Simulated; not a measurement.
# YOF: the cost of one run

Computed with an electronic-structure code (DFT PBE, scalar-relativistic, plane waves, PAW, unless a step's input says otherwise).

3 further runs of the same task are left out: 3 set aside as unsound or not needed.

### Step 1. The starting structure

It takes space group R-3m (No. 166, trigonal). The conventional cell has a = 3.820 Å, b = 3.820 Å, c = 19.109 Å, α = 90.00°, β = 90.00°, γ = 120.00°. Y (site symmetry 3m) is surrounded by 4 O at 2.27 to 2.28 Å and 4 F at 2.45 to 2.47 Å. O (site symmetry 3m) is surrounded by 4 Y at 2.27 to 2.28 Å. F (site symmetry 3m) is surrounded by 4 Y at 2.45 to 2.47 Å.

Structure file:

```
Y O F
1.0
     1.90975    1.10260    6.36963
    -1.90975    1.10260    6.36963
     0.00000   -2.20519    6.36963
Y O F
2 2 2
Cartesian
  0.0000 0.0000 4.6020
  0.0000 0.0000 14.5069
  0.0000 0.0000 2.3277
  0.0000 0.0000 16.7812
  0.0000 0.0000 7.0717
  0.0000 0.0000 12.0372
```

This cell was relaxed beforehand with the same method: volume 13.41 Å³/atom, gap on the mesh 4.98 eV.

### Step 2. The unstrained reference

The input, input.yaml:

```yaml
crystal:
  lattice:
    - [1.9097517214, 1.1025956704, 6.369628035]
    - [-1.9097517214, 1.1025956704, 6.369628035]
    - [0.0, -2.2051913409, 6.369628035]
  atoms:
    - { symbol: "Y", position: [0.2408306416, 0.2408306416, 0.2408306416] }
    - { symbol: "Y", position: [0.7591693584, 0.7591693584, 0.7591693584] }
    - { symbol: O, position: [0.1218099443, 0.1218099443, 0.1218099443] }
    - { symbol: O, position: [0.8781900557, 0.8781900557, 0.8781900557] }
    - { symbol: F, position: [0.3700743625, 0.3700743625, 0.3700743625] }
    - { symbol: F, position: [0.6299256375, 0.6299256375, 0.6299256375] }
basis:
  ecutwfc: 420
kpoints:
  mp_grid: { grid: [6, 6, 6] }
hamiltonian:
  xc: pbe
scf:
  occupations: { method: gaussian, width: 0.02 }
output:
  forces: true
  stress: true
  eigenvalues: true
```

Launch:

```
> dft run input.yaml --threads 1 --pin off --max-ram 2560MiB --backend cpu --events-out ev --progress --plain --runs-dir out
```

Q: Estimate wall time and peak memory on 1 thread of AMD EPYC 7R43 (Zen 3), shared host.

About 4.2 s, with a peak of 0.42 GiB.
